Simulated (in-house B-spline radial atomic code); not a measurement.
# No²⁺: ionisation energy by several methods

Aim: the ionisation energy of No²⁺ by several methods, each as the difference of two self-consistent energies (No²⁺ and the next ion, [Rn] 5f13).

The numbers are computed with in-house B-spline radial atomic code version 1 (scalar-relativistic (X2C), several functionals, spin-polarised; spherical all-electron atom at the radial basis limit), except any that are marked as measured or tabulated.

### 1 Starting point

| Quantity | Value |
| --- | --- |
| element | nobelium (Z = 102) |
| charge | +2 |
| electrons | 100 |
| configuration | [Rn] 5f14 |
| nucleus | Fermi, rms radius 5.899 fm |

Outer shells as boxes (Hund's rule):

[Rn] 5f14
```
[Rn] core
5f [↑↓][↑↓][↑↓][↑↓][↑↓][↑↓][↑↓]
```

Where spins are not typed, each open shell is filled with up spins first.

### 2 RPBE

Settings of the run:

```ini
Z = 102
electrons = 100.0
configuration = [Rn] 5f14
hamiltonian = x2c
method = rpbe,pbe
spin_polarised = True
nucleus = fermi
rms_radius = 5.8989240695087215
mass_number = 259
atomic_mass = 259.100998364
speed_of_light = 137.035999084
```

Results of the run (chosen fields of its result record, rounded):

```text
status: converged
scf [iteration, energy, orbital gradient]:
  - [1, -36598.4629311, 2.22]
  - [2, -36600.7473831, 0.279]
  - [3, -36601.5830503, 0.0832]
  - [4, -36601.7652941, 0.0398]
  - [5, -36601.54063, 0.0865]
  - [6, -36601.8216056, 0.0207]
  - [7, -36601.8383711, 0.00295]
  - [8, -36601.838707, 0.000277]
  - [9, -36601.8387094, 4.6e-06]
  - [10, -36601.8387094, 8.56e-07]
energy [hartree]: {"total": -36601.8387094, "kinetic": 47887.8871399, "nuclear": -97359.1935173, "coulomb": 13465.3591897, "xc": -595.891521635}
orbitals [hartree, bohr; up spins, the down spins are equal]:
  - ["name", "occ", "eps", "<r>", "<r^2>", "<1/r>", "r_max"]
  - ["1s up", 1.0, -5481.9432, 0.010607, 0.00016657, 179.69, 0.0055008]
  - ["2s up", 1.0, -1067.7428, 0.04754, 0.0027577, 43.843, 0.040583]
  - ["2p up", 3.0, -860.27499, 0.045879, 0.002605, 28.613, 0.035059]
  - ["3s up", 1.0, -278.49852, 0.12527, 0.01814, 15.108, 0.11675]
  - ["3p up", 3.0, -221.98874, 0.13131, 0.020145, 11.156, 0.12128]
  - ["3d up", 5.0, -176.39678, 0.12149, 0.01725, 9.8579, 0.10022]
  - ["4s up", 1.0, -75.31579, 0.27005, 0.082526, 6.3012, 0.25913]
  - ["4p up", 3.0, -56.818598, 0.29394, 0.098291, 4.9548, 0.28037]
  - ["4d up", 5.0, -39.673193, 0.30568, 0.10748, 4.3568, 0.28448]
  - ["5s up", 1.0, -17.781275, 0.54652, 0.33424, 2.8103, 0.52511]
  - ["5p up", 3.0, -11.776022, 0.61823, 0.42936, 2.2611, 0.58634]
  - ["4f up", 7.0, -23.204407, 0.29484, 0.10079, 3.9932, 0.24237]
  - ["5d up", 5.0, -5.9069379, 0.71723, 0.58463, 1.8684, 0.65584]
  - ["6s up", 1.0, -2.8725885, 1.2097, 1.6375, 1.1376, 1.1004]
  - ["6p up", 3.0, -1.5089255, 1.5412, 2.6826, 0.84256, 1.3443]
  - ["5f up", 7.0, -0.75916313, 1.0501, 1.3648, 1.2824, 0.78613]
sum_r [bohr^k]: {"-1": 1019.444, "1": 50.47593, "2": 51.15997}
radius_at_0.001 [bohr]: 3.433
radius_enclosing [bohr]: {"0.5": 0.3131, "0.9": 1.188, "0.99": 2.233}
slater [hartree]:
  F0(6p up,6p up): 0.58472
  F2(6p up,6p up): 0.31834
  F0(6p up,6p down): 0.58472
  F2(6p up,6p down): 0.31834
  F0(6p up,5f up): 0.6686
  F2(6p up,5f up): 0.28453
  G2(6p up,5f up): 0.18135
  G4(6p up,5f up): 0.13341
  F0(6p up,5f down): 0.6686
  F2(6p up,5f down): 0.28453
  F0(6p down,6p down): 0.58472
  F2(6p down,6p down): 0.31834
  F0(6p down,5f up): 0.6686
  F2(6p down,5f up): 0.28453
  F0(6p down,5f down): 0.6686
  F2(6p down,5f down): 0.28453
  G2(6p down,5f down): 0.18135
  G4(6p down,5f down): 0.13341
  F0(5f up,5f up): 0.87332
  F2(5f up,5f up): 0.42746
  F4(5f up,5f up): 0.27789
  F6(5f up,5f up): 0.20372
  F0(5f up,5f down): 0.87332
  F2(5f up,5f down): 0.42746
  F4(5f up,5f down): 0.27789
  F6(5f up,5f down): 0.20372
  F0(5f down,5f down): 0.87332
  F2(5f down,5f down): 0.42746
  F4(5f down,5f down): 0.27789
  F6(5f down,5f down): 0.20372
ionisation_energy [hartree]: 1.03707159
```

Wall time 0.44 s (1 thread, shared host).

The run also solves the next ion with the same method; the record keeps the difference, ionisation_energy. radius_at_0.001 is where the density falls to 0.001 electrons per bohr³.

Radial density 4πr²n(r) and radial functions P(r) = rR(r):

```
r (bohr)     4πr²n  6p down  5f down
 0.00139     88.38   0.0083   0.0000
 0.00215     121.1   0.0149   0.0000
 0.00331     152.2   0.0266   0.0000
 0.00512     169.1   0.0471   0.0000
 0.00791     159.4   0.0804   0.0001
  0.0122     135.0   0.1273   0.0006
  0.0189     144.4   0.1749   0.0026
  0.0292     197.5   0.1769   0.0108
  0.0451     191.9   0.0614   0.0403
  0.0696     164.9  -0.1611   0.1277
   0.108     201.8  -0.2198   0.3189
   0.166     133.9   0.1344   0.5361
   0.257     152.1   0.3021   0.4536
   0.397     69.71  -0.2933  -0.2002
   0.613     54.85  -0.3458  -0.9291
   0.947     29.85   0.5891  -0.9986
    1.46     12.42   0.9313  -0.6095
    2.26     2.372   0.4817  -0.2492
    3.49    0.1292   0.1022  -0.0685
    5.39  0.001446   0.0063  -0.0093
```

On the record's full grid the radial density has clear maxima near r = 0.0051, 0.036, 0.11, 0.26 bohr.

### 3 BP86

Changes to the settings of step 2:

```diff
@@ -4,3 +4,3 @@
 hamiltonian = x2c
-method = rpbe,pbe
+method = b88,p86
 spin_polarised = True
```

Result record:

```text
status: converged
scf [iteration, energy, orbital gradient]:
  - [1, -36600.4334804, 2.21]
  - [2, -36602.657407, 0.278]
  - [3, -36603.5009965, 0.0847]
  - [4, -36603.6902338, 0.0405]
  - [5, -36603.4617476, 0.0873]
  - [6, -36603.7486847, 0.0204]
  - [7, -36603.7648384, 0.00285]
  - [8, -36603.7651486, 0.000274]
  - [9, -36603.7651509, 3.4e-06]
  - [10, -36603.7651509, 9.02e-07]
energy [hartree]: {"total": -36603.7651509, "kinetic": 47886.6703753, "nuclear": -97358.4043261, "coulomb": 13465.7938588, "xc": -597.825058953}
orbitals [hartree, bohr; up spins, the down spins are equal]:
  - ["name", "occ", "eps", "<r>"]
  - ["1s up", 1.0, -5482.2794, 0.010607]
  - ["2s up", 1.0, -1067.7696, 0.047541]
  - ["2p up", 3.0, -860.40287, 0.045875]
  - ["3s up", 1.0, -278.51109, 0.12527]
  - ["3p up", 3.0, -222.02826, 0.1313]
  - ["3d up", 5.0, -176.41911, 0.12148]
  - ["4s up", 1.0, -75.321314, 0.27006]
  - ["4p up", 3.0, -56.832835, 0.29394]
  - ["4d up", 5.0, -39.684343, 0.3057]
  - ["5s up", 1.0, -17.792533, 0.54638]
  - ["5p up", 3.0, -11.784634, 0.61807]
  - ["4f up", 7.0, -23.215229, 0.29486]
  - ["5d up", 5.0, -5.9124122, 0.71713]
  - ["6s up", 1.0, -2.8792158, 1.2098]
  - ["6p up", 3.0, -1.5163609, 1.5417]
  - ["5f up", 7.0, -0.76459351, 1.0497]
sum_r [bohr^k]: {"-1": 1019.417, "1": 50.47223, "2": 51.11986}
ionisation_energy [hartree]: 1.04268056
```

Wall time 0.42 s (1 thread, shared host).

### 4 PBEsol

Changes to the settings of step 3:

```diff
@@ -4,3 +4,3 @@
 hamiltonian = x2c
-method = b88,p86
+method = pbesol
 spin_polarised = True
```

Result record:

```text
status: converged
scf [iteration, energy, orbital gradient]:
  - [1, -36587.3024646, 2.25]
  - [2, -36589.5676847, 0.283]
  - [3, -36590.4321839, 0.0858]
  - [4, -36590.6251417, 0.0411]
  - [5, -36590.3890612, 0.0889]
  - [6, -36590.6852762, 0.0208]
  - [7, -36590.7020486, 0.00294]
  - [8, -36590.7023771, 0.00029]
  - [9, -36590.7023797, 2.34e-06]
  - [10, -36590.7023797, 9.57e-07]
energy [hartree]: {"total": -36590.7023797, "kinetic": 47857.245011, "nuclear": -97327.4506618, "coulomb": 13464.1317213, "xc": -584.628450207}
orbitals [hartree, bohr; up spins, the down spins are equal]:
  - ["name", "occ", "eps", "<r>"]
  - ["1s up", 1.0, -5479.5705, 0.010612]
  - ["2s up", 1.0, -1067.2769, 0.047559]
  - ["2p up", 3.0, -860.19525, 0.045884]
  - ["3s up", 1.0, -278.37145, 0.12531]
  - ["3p up", 3.0, -221.96736, 0.13133]
  - ["3d up", 5.0, -176.39662, 0.1215]
  - ["4s up", 1.0, -75.265408, 0.27015]
  - ["4p up", 3.0, -56.80088, 0.29404]
  - ["4d up", 5.0, -39.671249, 0.30577]
  - ["5s up", 1.0, -17.784429, 0.54633]
  - ["5p up", 3.0, -11.776011, 0.61808]
  - ["4f up", 7.0, -23.212083, 0.29489]
  - ["5d up", 5.0, -5.9068246, 0.71723]
  - ["6s up", 1.0, -2.8785776, 1.2096]
  - ["6p up", 3.0, -1.5149417, 1.541]
  - ["5f up", 7.0, -0.76248498, 1.0502]
sum_r [bohr^k]: {"-1": 1019.04, "1": 50.47666, "2": 51.13303}
ionisation_energy [hartree]: 1.04062741
```

Wall time 0.42 s (1 thread, shared host).

### 5 exchange-only LDA

Changes to the settings of step 4:

```diff
@@ -4,3 +4,3 @@
 hamiltonian = x2c
-method = pbesol
+method = lda,
 spin_polarised = True
```

Result record:

```text
status: converged
scf [iteration, energy, orbital gradient]:
  - [1, -36564.8903295, 2.27]
  - [2, -36566.9945586, 0.29]
  - [3, -36567.9647527, 0.0994]
  - [4, -36568.2138204, 0.0508]
  - [5, -36567.8395757, 0.112]
  - [6, -36568.3173486, 0.0194]
  - [7, -36568.3317443, 0.00275]
  - [8, -36568.3320365, 0.000474]
  - [9, -36568.3320442, 1.73e-06]
  - [10, -36568.3320442, 4.41e-07]
energy [hartree]: {"total": -36568.3320442, "kinetic": 47817.5670899, "nuclear": -97282.1652305, "coulomb": 13458.2972913, "xc": -562.031194899}
orbitals [hartree, bohr; up spins, the down spins are equal]:
  - ["name", "occ", "eps", "<r>"]
  - ["1s up", 1.0, -5476.574, 0.010619]
  - ["2s up", 1.0, -1066.6495, 0.047582]
  - ["2p up", 3.0, -860.0521, 0.045889]
  - ["3s up", 1.0, -278.15084, 0.12537]
  - ["3p up", 3.0, -221.88001, 0.13136]
  - ["3d up", 5.0, -176.33814, 0.12151]
  - ["4s up", 1.0, -75.140615, 0.27029]
  - ["4p up", 3.0, -56.717577, 0.29418]
  - ["4d up", 5.0, -39.608621, 0.3059]
  - ["5s up", 1.0, -17.731181, 0.54614]
  - ["5p up", 3.0, -11.719925, 0.61792]
  - ["4f up", 7.0, -23.160542, 0.29497]
  - ["5d up", 5.0, -5.8512908, 0.71724]
  - ["6s up", 1.0, -2.8302281, 1.21]
  - ["6p up", 3.0, -1.468877, 1.5467]
  - ["5f up", 7.0, -0.7119197, 1.055]
sum_r [bohr^k]: {"-1": 1018.478, "1": 50.58255, "2": 51.52442}
ionisation_energy [hartree]: 0.986845948
```

It took 0.39 s on 1 thread, shared host.

### 6 revTPSS

Changes to the settings of step 5:

```diff
@@ -4,3 +4,3 @@
 hamiltonian = x2c
-method = lda,
+method = revtpss,revtpss
 spin_polarised = True
```

Result record:

```text
status: converged
scf [iteration, energy, orbital gradient]:
  - [1, -36595.3309136, 0.161]
  - [2, -36595.3360866, 0.00239]
  - [3, -36595.3361312, 0.000824]
  - [4, -36595.3361339, 0.000335]
  - [5, -36595.3361341, 7.79e-05]
  - [6, -36595.3361339, 7.68e-05]
  - [7, -36595.3361342, 3.04e-05]
  - [8, -36595.3361342, 6.55e-06]
  - [9, -36595.3361342, 1.93e-06]
  - [10, -36595.3361342, 4.97e-07]
energy [hartree]: {"total": -36595.3361342, "kinetic": 47866.0430253, "nuclear": -97336.4932563, "coulomb": 13464.4289765, "xc": -589.314879784}
orbitals [hartree, bohr; up spins, the down spins are equal]:
  - ["name", "occ", "eps", "<r>"]
  - ["1s up", 1.0, -5484.1441, 0.010606]
  - ["2s up", 1.0, -1067.9858, 0.047538]
  - ["2p up", 3.0, -860.35944, 0.04588]
  - ["3s up", 1.0, -278.59167, 0.12526]
  - ["3p up", 3.0, -222.03362, 0.13131]
  - ["3d up", 5.0, -176.4016, 0.12151]
  - ["4s up", 1.0, -75.377054, 0.27007]
  - ["4p up", 3.0, -56.862844, 0.29393]
  - ["4d up", 5.0, -39.689857, 0.3057]
  - ["5s up", 1.0, -17.790997, 0.54689]
  - ["5p up", 3.0, -11.789941, 0.61852]
  - ["4f up", 7.0, -23.205492, 0.29489]
  - ["5d up", 5.0, -5.9139357, 0.71752]
  - ["6s up", 1.0, -2.8842746, 1.2119]
  - ["6p up", 3.0, -1.518605, 1.5387]
  - ["5f up", 7.0, -0.75586479, 1.0493]
sum_r [bohr^k]: {"-1": 1019.149, "1": 50.45987, "2": 51.06405}
ionisation_energy [hartree]: 1.03416186
```

Run time: 0.72 s. Hardware: 1 thread, shared host.

Meta-GGA runs start from a PBE run whose iterations are not counted.

### 7 r2SCAN

Changes to the settings of step 6:

```diff
@@ -4,3 +4,3 @@
 hamiltonian = x2c
-method = revtpss,revtpss
+method = r2scan
 spin_polarised = True
```

Result record:

```text
status: converged
scf [iteration, energy, orbital gradient]:
  - [1, -36598.6964339, 0.231]
  - [2, -36598.7177621, 0.00468]
  - [3, -36598.7182467, 0.00287]
  - [4, -36598.7183642, 0.0011]
  - [5, -36598.7182225, 0.00214]
  - [6, -36598.7184086, 6.01e-05]
  - [7, -36598.7184085, 5.14e-05]
  - [8, -36598.7184086, 1.94e-06]
  - [9, -36598.7184086, 1.22e-07]
energy [hartree]: {"total": -36598.7184086, "kinetic": 47868.3649148, "nuclear": -97340.7390159, "coulomb": 13466.4593337, "xc": -592.803641243}
orbitals [hartree, bohr; up spins, the down spins are equal]:
  - ["name", "occ", "eps", "<r>"]
  - ["1s up", 1.0, -5486.6011, 0.01061]
  - ["2s up", 1.0, -1070.0035, 0.047539]
  - ["2p up", 3.0, -862.06553, 0.045883]
  - ["3s up", 1.0, -279.72062, 0.12521]
  - ["3p up", 3.0, -222.92425, 0.13127]
  - ["3d up", 5.0, -177.00415, 0.12153]
  - ["4s up", 1.0, -75.982171, 0.26996]
  - ["4p up", 3.0, -57.343513, 0.29362]
  - ["4d up", 5.0, -39.988266, 0.30551]
  - ["5s up", 1.0, -17.977971, 0.54846]
  - ["5p up", 3.0, -11.963779, 0.61942]
  - ["4f up", 7.0, -23.338409, 0.29494]
  - ["5d up", 5.0, -6.0117461, 0.71788]
  - ["6s up", 1.0, -2.9233929, 1.2146]
  - ["6p up", 3.0, -1.5402629, 1.5371]
  - ["5f up", 7.0, -0.76216413, 1.0462]
sum_r [bohr^k]: {"-1": 1019.174, "1": 50.42107, "2": 50.91436}
ionisation_energy [hartree]: 1.03993961
```

It took 0.68 s on 1 thread, shared host.

### 8 The ladder

| method | rung | total energy (hartree) | ΔSCF (eV) | −ε highest (eV) | ΔSCF less tabulated (eV) |
| --- | --- | --- | --- | --- | --- |
| exchange-only LDA | LDA | -36568.3320 | 26.853 | 19.372 (5f up) | +1.053 |
| RPBE | GGA | -36601.8387 | 28.220 | 20.658 (5f up) | +2.420 |
| BP86 | GGA | -36603.7652 | 28.373 | 20.806 (5f up) | +2.573 |
| PBEsol | GGA | -36590.7024 | 28.317 | 20.748 (5f up) | +2.517 |
| revTPSS | meta-GGA | -36595.3361 | 28.141 | 20.568 (5f up) | +2.341 |
| r2SCAN | meta-GGA | -36598.7184 | 28.298 | 20.740 (5f up) | +2.498 |

The tabulated ionisation energy is 25.8 ± 0.4 eV (semi-empirical; NIST Atomic Spectra Database). exchange-only LDA comes nearest (+1.053 eV) and BP86 is farthest (+2.573 eV, 10.0 %). Relativistic terms that these runs lack can be as large as the gaps between close methods, so the nearest may be so by luck. Spin-orbit coupling is left out. Open shells are averaged (over orientations, and over spins where the run is restricted), while tables refer to the lowest levels. For the semilocal functionals minus the highest level recovers only 72 to 73 % of their own ΔSCF value, a mark of self-interaction.

Cost against accuracy (CPU time on one thread of a shared host; * marks runs that also wrote radial tables):

| method | CPU time | miss (eV) |
| --- | --- | --- |
| exchange-only LDA | 0.39 s | +1.053 |
| BP86 | 0.42 s | +2.573 |
| PBEsol | 0.42 s | +2.517 |
| RPBE* | 0.44 s | +2.420 |
| r2SCAN | 0.68 s | +2.498 |
| revTPSS | 0.72 s | +2.341 |
